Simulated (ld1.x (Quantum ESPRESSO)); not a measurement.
# Pseudopotential generation for Tm: TM, PBEsol

Do these settings give a usable potential? It is generated, then checked for transferability, scattering, ghosts and hardness.

The numbers are computed with ld1.x (Quantum ESPRESSO) 7.5 (PBEsol, scalar-relativistic, spin-unpolarised reference atom).

## Step 1: The atom and the settings

The settings as typed:

```
element                 : thulium (Tm, Z = 69)
type                    : norm-conserving Troullier–Martins (Kleinman–Bylander form)
frozen core             : [Xe]
valence charge          : 15
reference configuration : 4f13 5d0 6s2 6p0
partial waves           : 6p (bound, empty): rc 3.85 bohr; 5d (bound, empty): rc 2.20 bohr; 4f (bound): rc 0.80 bohr; 6s (bound): rc 3.70 bohr
local potential         : the s channel
core correction         : not asked for
```

The nodes and maxima of the atom's own shells, from an earlier all-electron run, set the scale for the radii.

All-electron outer shells of the reference configuration (PBEsol, scalar-relativistic, ld1.x):

| shell | level (eV) | outermost node (bohr) | outermost maximum (bohr) |
| --- | --- | --- | --- |
| 5s | -53.42 | 0.59 | 1.10 |
| 5p | -26.94 | 0.64 | 1.26 |
| 6s | -3.89 | 1.49 | 3.33 |
| 4f | -3.14 | – | 0.50 |
| 6p | -1.10 | 1.84 | 4.67 |
| 5d | -0.80 | 0.72 | 2.10 |

## Step 2: Generating the potential

File Tm.in:

```
 &input
   title='Tm', zed=69., rel=1, dft='PBESOL', iswitch=3,
   config='[Xe] 4f13 5d0 6s2 6p0',
   nld=4, rlderiv=4.20, eminld=-2.0, emaxld=5.0, deld=0.02
 /
 &inputp
   pseudotype=2, tm=.true., lloc=0,
   nlcc=.false.,
   file_pseudopw='Tm.UPF', file_wfcaegen='ae.wfc', file_wfcncgen='nc.wfc', file_beta='beta', file_chi='chi'
 /
4
6P  2  1   0.00   0.00  3.85  3.85  0.0
5D  3  2   0.00   0.00  2.20  2.20  0.0
4F  4  3  13.00   0.00  0.80  0.80  0.0
6S  1  0   2.00   0.00  3.70  3.70  0.0
 &test
   configts(1)='4f13 5d0 6s2 6p0'
 /
```

Started as:

```console
ld1.x < Tm.in > Tm.out
```

The output, Tm.out (without the banner and most projector matrices):

```text
     Program LD1 v.7.5
     --------------------------- All-electron run ----------------------------

     Tm
     scalar relativistic calculation

     atomic number is 69.00
     dft =PBESOL   lsd =0 sic =0 latt =0  beta=0.20 tr2=1.0E-14
     Exchange-correlation= PBESOL
                           (   1   4  10   8   0   0   0)
     mesh =1269 r(mesh) = 101.07810 a.u. xmin = -7.00 dx = 0.01250
     1 Ry =  13.60569312 eV, c = 137.03599908

     n l     nl                  e(Ry)          e(Ha)          e(eV)
     1 0     1S 1( 2.00)     -4356.1639     -2178.0819    -59268.6290
     2 0     2S 1( 2.00)      -734.9716      -367.4858     -9999.7985
     2 1     2P 1( 6.00)      -648.9680      -324.4840     -8829.6601
     3 0     3S 1( 2.00)      -165.1639       -82.5819     -2247.1691
     3 1     3P 1( 6.00)      -139.1267       -69.5634     -1892.9157
     4 0     4S 1( 2.00)       -32.5141       -16.2571      -442.3770
     4 1     4P 1( 6.00)       -23.9586       -11.9793      -325.9733
     3 2     3D 1(10.00)      -106.9820       -53.4910     -1455.5644
     5 0     5S 1( 2.00)        -3.9264        -1.9632       -53.4213
     5 1     5P 1( 6.00)        -1.9798        -0.9899       -26.9362
     4 2     4D 1(10.00)       -12.6034        -6.3017      -171.4787
     4 3     4F 1(13.00)        -0.2306        -0.1153        -3.1375
     5 2     5D 1( 0.00)        -0.0590        -0.0295        -0.8029
     6 0     6S 1( 2.00)        -0.2860        -0.1430        -3.8919
     6 1     6P 1( 0.00)        -0.0808        -0.0404        -1.0987

     final scf error:  2.8E-15 reached in  34 iterations

     Etot =  -27126.386792 Ry,  -13563.193396 Ha, -369073.294224 eV

     Ekin =   29486.387552 Ry,   14743.193776 Ha,  401182.740335 eV
     Encl =  -66686.233853 Ry,  -33343.116926 Ha, -907312.433327 eV
     Eh   =   10635.161712 Ry,    5317.580856 Ha,  144698.746561 eV
     Exc  =    -561.702202 Ry,    -280.851101 Ha,   -7642.347793 eV

     normalization and overlap integrals

     s(1S/1S) =  1.000000  <r> =   0.0200  <r2> =    0.0005  r(max) =   0.0126
     s(2S/2S) =  1.000000  <r> =   0.0849  <r2> =    0.0085  r(max) =   0.0718
     s(2P/2P) =  1.000000  <r> =   0.0754  <r2> =    0.0069  r(max) =   0.0588
     s(3S/3S) =  1.000000  <r> =   0.2210  <r2> =    0.0558  r(max) =   0.2026
     s(3P/3P) =  1.000000  <r> =   0.2204  <r2> =    0.0563  r(max) =   0.2001
     s(4S/4S) =  1.000000  <r> =   0.4979  <r2> =    0.2800  r(max) =   0.4623
     s(4P/4P) =  1.000000  <r> =   0.5286  <r2> =    0.3180  r(max) =   0.4860
     s(3D/3D) =  1.000000  <r> =   0.1999  <r2> =    0.0469  r(max) =   0.1638
     s(5S/5S) =  1.000000  <r> =   1.2301  <r2> =    1.7066  r(max) =   1.0952
     s(5P/5P) =  1.000000  <r> =   1.4734  <r2> =    2.4817  r(max) =   1.2566
     s(4D/4D) =  1.000000  <r> =   0.5718  <r2> =    0.3798  r(max) =   0.4983
     s(4F/4F) =  1.000001  <r> =   0.8111  <r2> =    0.9287  r(max) =   0.4983
     s(5D/5D) =  1.000000  <r> =   3.7196  <r2> =   18.3534  r(max) =   2.0978
     s(6S/6S) =  1.000000  <r> =   3.9540  <r2> =   17.8552  r(max) =   3.3314
     s(6P/6P) =  1.000000  <r> =   5.8078  <r2> =   39.2421  r(max) =   4.6688

     ------------------------ End of All-electron run ------------------------

     --------------------- Generating NC pseudopotential ---------------------

      Generating local pot.: lloc=0, matching radius rcloc =   3.7000

      Wfc   6P  rcut= 3.822  Using Troullier-Martins method

      Wfc   5D  rcut= 2.205  Using Troullier-Martins method

      Wfc   4F  rcut= 0.791  Using Troullier-Martins method

     ------------------- End of pseudopotential generation -------------------

     [... the all-electron block is printed once more ...]


     Computing logarithmic derivative in   4.19823

       Warning: n=4, l=3 expected 0 nodes, found 1
       Setting wfc to zero for this iteration
       (This warning will only be printed once per wavefunction)

     Message from routine run_pseudo:
     Warning: convergence not achieved
     Computing logarithmic derivative in   4.19823
     Computing the partial wave expansion
       no projector for channel:   0
     R is outside the sphere for l=    1 j= 0.00
     R is outside the sphere for l=    2 j= 0.00
     R is outside the sphere for l=    3 j= 0.00

     ---------------------- Testing the pseudopotential ----------------------

     Tm
     scalar relativistic calculation

     atomic number is 69.00   valence charge is 15.00
     dft =PBESOL   lsd =0 sic =0 latt =0  beta=0.20 tr2=1.0E-14
     mesh =1269 r(mesh) = 101.07810 xmin = -7.00 dx = 0.01250

     n l     nl             e AE (Ry)        e PS (Ry)    De AE-PS (Ry)
     4 3     4F   1(13.00)       -0.23060       -0.23024       -0.00036
     3 2     5D   1( 0.00)       -0.05901       -0.05900       -0.00001
     1 0     6S   1( 2.00)       -0.28605       -0.28605       -0.00000
     2 1     6P   1( 0.00)       -0.08075       -0.08075        0.00000

     eps = 1.8E-10  iter =201

     Etot =  -27126.386792 Ry,  -13563.193396 Ha, -369073.294224 eV
     Etotps =  -208.345384 Ry,    -104.172692 Ha,   -2834.683365 eV

     Ekin =     574.414457 Ry,     287.207229 Ha,    7815.306832 eV
     Encl =    -380.841064 Ry,    -190.420532 Ha,   -5181.606646 eV
     Ehrt =     213.317520 Ry,     106.658760 Ha,    2902.332710 eV
     Ecxc =     -27.698926 Ry,     -13.849463 Ha,    -376.863093 eV
     Epseu=    -587.537371 Ry,    -293.768685 Ha,   -7993.853168 eV

     ---------------------- End of pseudopotential test ----------------------
```

Run time: 6.3 s. Hardware: 1 thread of Neoverse-V1, shared host. (Generation and the later configuration tests together.)

All-electron and pseudo partial waves u(r) = r·R(r), from the program's wave files:

```
r (bohr)   4f AE   4f PS
   0.192  0.4732  0.2408
   0.385  1.0636  1.1151
   0.578  1.1079  1.1382
   0.770  0.9487  0.9487
   0.962  0.7688  0.7688
   1.155  0.6142  0.6142
   1.348  0.4912  0.4912
   1.540  0.3957  0.3957
   1.732  0.3213  0.3213
   1.925  0.2628  0.2628
   2.118  0.2168  0.2168
   2.310  0.1805  0.1805
   2.502  0.1515  0.1515
   2.695  0.1281  0.1281
   2.888  0.1091  0.1091
   3.080  0.0936  0.0936
   3.272  0.0809  0.0809
   3.465  0.0701  0.0701
   3.658  0.0611  0.0611
   3.850  0.0535  0.0535
   4.043  0.0469  0.0469
   4.235  0.0413  0.0413
   4.428  0.0364  0.0364
   4.620  0.0321  0.0321
   4.812  0.0284  0.0284
   5.005  0.0252  0.0252
```

## Step 3: Configuration tests

File Tm.test.in:

```
 &input
   title='Tm', zed=69., rel=1, dft='PBESOL', iswitch=2,
   config='[Xe] 4f13 5d0 6s2 6p0'
 /
 &test
   file_pseudo='Tm.UPF', nconf=8,
   configts(1)='4f13 5d0 6s2 6p0',
   configts(2)='4f13 5d0 6s1 6p0',
   configts(3)='4f13 5d0 6s0 6p0',
   configts(4)='4f12 5d0 6s0 6p0',
   configts(5)='4f13 5d1 6s0 6p0',
   configts(6)='4f13 5d0 6s0 6p1',
   configts(7)='4f11 5d0 6s0 6p0',
   configts(8)='4f13 5d0.5 6s1.5 6p0'
 /
```

Started as:

```console
ld1.x < Tm.test.in > Tm.test.out
```

Tm.test.out, the pseudopotential blocks, each with the warnings that came before it:

```text
     Warning: convergence not achieved
     Warning: n=4, l=3 expected 0 nodes, found 1
     ---------------------- Testing the pseudopotential ----------------------

     Tm
     scalar relativistic calculation

     atomic number is 69.00   valence charge is 15.00
     dft =PBESOL   lsd =0 sic =0 latt =0  beta=0.20 tr2=1.0E-14
     mesh =1269 r(mesh) = 101.07810 xmin = -7.00 dx = 0.01250

     n l     nl             e AE (Ry)        e PS (Ry)    De AE-PS (Ry)
     4 3     4F   1(13.00)       -0.23060       -0.23024       -0.00036
     3 2     5D   1( 0.00)       -0.05901       -0.05900       -0.00001
     1 0     6S   1( 2.00)       -0.28605       -0.28605       -0.00000
     2 1     6P   1( 0.00)       -0.08075       -0.08075        0.00000

     eps = 6.5E-12  iter =201

     Etot =  -27126.386792 Ry,  -13563.193396 Ha, -369073.294222 eV
     Etotps =  -208.345385 Ry,    -104.172692 Ha,   -2834.683368 eV

     Ekin =     574.414457 Ry,     287.207229 Ha,    7815.306834 eV
     Encl =    -380.841064 Ry,    -190.420532 Ha,   -5181.606648 eV
     Ehrt =     213.317520 Ry,     106.658760 Ha,    2902.332713 eV
     Ecxc =     -27.698926 Ry,     -13.849463 Ha,    -376.863093 eV
     Epseu=    -587.537371 Ry,    -293.768686 Ha,   -7993.853173 eV

     ---------------------- End of pseudopotential test ----------------------

     Warning: convergence not achieved
     ---------------------- Testing the pseudopotential ----------------------

     Tm
     [...]
     n l     nl             e AE (Ry)        e PS (Ry)    De AE-PS (Ry)
     4 3     4F   1(13.00)       -0.72063       -0.71569       -0.00495
     3 2     5D   1( 0.00)       -0.48335       -0.48069       -0.00267
     1 0     6S   1( 1.00)       -0.67266       -0.67170       -0.00096
     2 1     6P   1( 0.00)       -0.40139       -0.40204        0.00065

     eps = 1.3E-09  iter =201

     Etot =  -27125.911259 Ry,  -13562.955630 Ha, -369066.824272 eV
     Etotps =  -207.869760 Ry,    -103.934880 Ha,   -2828.212167 eV
     dEtot_ae =       0.475533 Ry
     dEtot_ps =       0.475624 Ry,   Delta E=      -0.000092 Ry

     [...]
     ---------------------- End of pseudopotential test ----------------------

     ---------------------- Testing the pseudopotential ----------------------

     Tm
     [...]
     n l     nl             e AE (Ry)        e PS (Ry)    De AE-PS (Ry)
     4 3     4F   1(13.00)       -1.29225       -1.28230       -0.00995  !
     3 2     5D   1( 0.00)       -0.98175       -0.95922       -0.02253  !
     1 0     6S   1( 0.00)       -1.09336       -1.06293       -0.03043  !
     2 1     6P   1( 0.00)       -0.75031       -0.72540       -0.02491  !

     eps = 4.0E-15  iter = 11

     Etot =  -27125.030639 Ry,  -13562.515320 Ha, -369054.842832 eV
     Etotps =  -207.000660 Ry,    -103.500330 Ha,   -2816.387461 eV
     dEtot_ae =       1.356152 Ry
     dEtot_ps =       1.344724 Ry,   Delta E=       0.011428 Ry

     [...]
     ---------------------- End of pseudopotential test ----------------------

     ---------------------- Testing the pseudopotential ----------------------

     Tm
     [...]
     n l     nl             e AE (Ry)        e PS (Ry)    De AE-PS (Ry)
     4 3     4F   1(12.00)       -2.63062       -3.00026        0.36964  !
     3 2     5D   1( 0.00)       -1.83583       -1.85747        0.02164  !
     1 0     6S   1( 0.00)       -1.74596       -1.74639        0.00043
     2 1     6P   1( 0.00)       -1.30062       -1.26300       -0.03762  !

     eps = 4.2E-15  iter =  9

     Etot =  -27123.085688 Ry,  -13561.542844 Ha, -369028.380419 eV
     Etotps =  -204.889020 Ry,    -102.444510 Ha,   -2787.657127 eV
     dEtot_ae =       3.301104 Ry
     dEtot_ps =       3.456365 Ry,   Delta E=      -0.155261 Ry

     [...]
     ---------------------- End of pseudopotential test ----------------------

     ---------------------- Testing the pseudopotential ----------------------

     Tm
     [...]
     n l     nl             e AE (Ry)        e PS (Ry)    De AE-PS (Ry)
     4 3     4F   1(13.00)       -0.60908       -0.58671       -0.02236  !
     3 2     5D   1( 1.00)       -0.41158       -0.40988       -0.00170
     1 0     6S   1( 0.00)       -0.61837       -0.61239       -0.00598  !
     2 1     6P   1( 0.00)       -0.36414       -0.36144       -0.00270

     eps = 1.6E-15  iter = 12

     Etot =  -27125.712829 Ry,  -13562.856415 Ha, -369064.124496 eV
     Etotps =  -207.672555 Ry,    -103.836278 Ha,   -2825.529057 eV
     dEtot_ae =       0.673962 Ry
     dEtot_ps =       0.672829 Ry,   Delta E=       0.001133 Ry

     [...]
     ---------------------- End of pseudopotential test ----------------------

     ---------------------- Testing the pseudopotential ----------------------

     Tm
     [...]
     n l     nl             e AE (Ry)        e PS (Ry)    De AE-PS (Ry)
     4 3     4F   1(13.00)       -0.82795       -0.83082        0.00288
     3 2     5D   1( 0.00)       -0.56176       -0.55427       -0.00748  !
     1 0     6S   1( 0.00)       -0.73086       -0.72310       -0.00776  !
     2 1     6P   1( 1.00)       -0.45908       -0.45640       -0.00269

     eps = 7.2E-15  iter = 15

     Etot =  -27125.639935 Ry,  -13562.819968 Ha, -369063.132724 eV
     Etotps =  -207.601703 Ry,    -103.800851 Ha,   -2824.565058 eV
     dEtot_ae =       0.746856 Ry
     dEtot_ps =       0.743682 Ry,   Delta E=       0.003174 Ry

     [...]
     ---------------------- End of pseudopotential test ----------------------

     Warning: n=3, l=2 expected 0 nodes, found 1
     ---------------------- Testing the pseudopotential ----------------------

     Tm
     [...]
     n l     nl             e AE (Ry)        e PS (Ry)    De AE-PS (Ry)
     4 3     4F   1(11.00)       -4.17206       -4.98258        0.81051  !
     3 2     5D   1( 0.00)       -2.81553       -2.89419        0.07866  !
     1 0     6S   1( 0.00)       -2.48068       -2.63651        0.15584  !
     2 1     6P   1( 0.00)       -1.94096       -1.93752       -0.00343

     eps = 4.9E-15  iter =  7

     Etot =  -27119.696317 Ry,  -13559.848158 Ha, -368982.265676 eV
     Etotps =  -200.914056 Ry,    -100.457028 Ha,   -2733.574988 eV
     dEtot_ae =       6.690475 Ry
     dEtot_ps =       7.431329 Ry,   Delta E=      -0.740854 Ry

     [...]
     ---------------------- End of pseudopotential test ----------------------

     Warning: convergence not achieved
     ---------------------- Testing the pseudopotential ----------------------

     Tm
     [...]
     n l     nl             e AE (Ry)        e PS (Ry)    De AE-PS (Ry)
     4 3     4F   1(13.00)       -0.21204       -0.20628       -0.00576  !
     3 2     5D   1( 0.50)       -0.05411       -0.05471        0.00060
     1 0     6S   1( 1.50)       -0.28303       -0.28321        0.00018
     2 1     6P   1( 0.00)       -0.08343       -0.08365        0.00022

     eps = 4.0E-10  iter =201

     Etot =  -27126.272839 Ry,  -13563.136419 Ha, -369071.743816 eV
     Etotps =  -208.231437 Ry,    -104.115719 Ha,   -2833.133035 eV
     dEtot_ae =       0.113953 Ry
     dEtot_ps =       0.113947 Ry,   Delta E=       0.000005 Ry

     [...]
     ---------------------- End of pseudopotential test ----------------------
```

The tests as a table, with energies relative to 4f13 5d0 6s2 6p0. A star marks tests that logged a warning. The frozen-core shift comes from a second all-electron run, not shown, with the core orbitals held at their reference shape; it is that run's ΔE less the relaxed one.

| valence configuration | charge | ΔE all-electron (eV) | error AE − PS (meV) | frozen-core shift (meV) |
| --- | --- | --- | --- | --- |
| 4f13 5d0 6s1 6p0 * | +1 | 6.470 | -1.3 | +9.5 |
| 4f13 5d0 6s0 6p0 | +2 | 18.451 | +155 | +64 |
| 4f12 5d0 6s0 6p0 | +3 | 44.914 | -2112 | +1510 |
| 4f13 5d1 6s0 6p0 | +1 | 9.170 | +15 | +14 |
| 4f13 5d0 6s0 6p1 | +1 | 10.161 | +43 | +31 |
| 4f11 5d0 6s0 6p0 * | +4 | 91.029 | -10080 | +6187 |
| 4f13 5d0.5 6s1.5 6p0 * | 0 | 1.550 | +0.1 | +2.4 |

## Step 4: Logarithmic derivatives

Taken from the files of the generation run. The phase is arctan(r·u′/u) with u = r·R, unwrapped, with energies in Ry. A pole is an energy at which the radial function vanishes at the test radius. The pseudo phase is shifted by a multiple of π to meet the all-electron one at the reference energy. Levels narrower than the energy grid can be missing from the poles. The last column is the largest difference on the grid between −1 and +1 Ry.

| channel | radius (bohr) | reference (Ry) | poles AE | poles PS | window around the reference with phases within 0.05 rad (Ry) | largest difference near zero (rad) |
| --- | --- | --- | --- | --- | --- | --- |
| s | 4.20 | -0.29 | 0.27, 3.44 | 0.24, 2.36 | below 0.8 | 0.067 |
| p | 4.20 | -0.08 | -1.97, 0.95, 4.38 | 0.86, 3.44 | -1.9 to 1.2 | 0.025 |
| d | 4.20 | -0.06 | 0.17, 2.31 | 0.17, 2.62 | below 0.7 | 0.123 |
| f | 4.20 | -0.23 | -0.23, 1.77, 4.49 | -0.23, 2.23 | below 0.4 | 0.447 |

Phases (rad) along the scan:

```csv
E (Ry),f AE,f PS,d AE,d PS
-2.00,1.416,1.416,1.400,1.400
-1.52,1.398,1.398,1.374,1.374
-1.04,1.372,1.372,1.330,1.330
-0.56,1.329,1.330,1.224,1.224
-0.08,-1.879,-1.874,-0.396,-0.395
0.40,-2.118,-2.081,-1.773,-1.766
0.88,-3.673,-3.226,-2.443,-2.321
1.36,-4.551,-4.420,-4.340,-4.224
1.84,-4.731,-4.634,-4.615,-4.569
2.32,-4.870,-4.727,-4.714,-4.673
2.80,-5.343,-4.800,-4.788,-4.734
3.28,-7.494,-4.898,-4.891,-4.787
3.76,-7.744,-5.180,-5.259,-4.854
4.24,-7.825,-7.070,-7.354,-4.992
4.72,-7.879,-7.636,-7.694,-5.731
```

## Step 5: Plane-wave convergence, by spherical Bessel functions

This step uses the generator's waves and projectors in a separate script. Basis: spherical Bessel functions vanishing at 20 bohr, q² up to the cutoff; potential fixed at the reference.

Even at 400 Ry an occupied level stays 26 mRy from its reference, so no cutoffs are read. The ghost test is not conclusive.

## Step 6: Summary of results

| quantity | value |
| --- | --- |
| cutoffs | not determined |
| bound ghosts | not determined |
| largest test error (AE − PS) | -10080 meV, for 4f11 5d0 6s0 6p0 (one of 4 tests with a warning) |
| largest phase difference near zero energy, channels read | 0.447 rad |

**Reading.** The worst unpolarised test, 4f11 5d0 6s0 6p0, is off by 10080 meV on 91.0 eV; by total energies transferability rates as poor. Even at 400 Ry an occupied level stays 26 mRy from its reference, so no cutoffs are read. Ghosts could not be judged. Near zero energy the largest phase difference among the channels read is 0.45 rad, in the f channel.
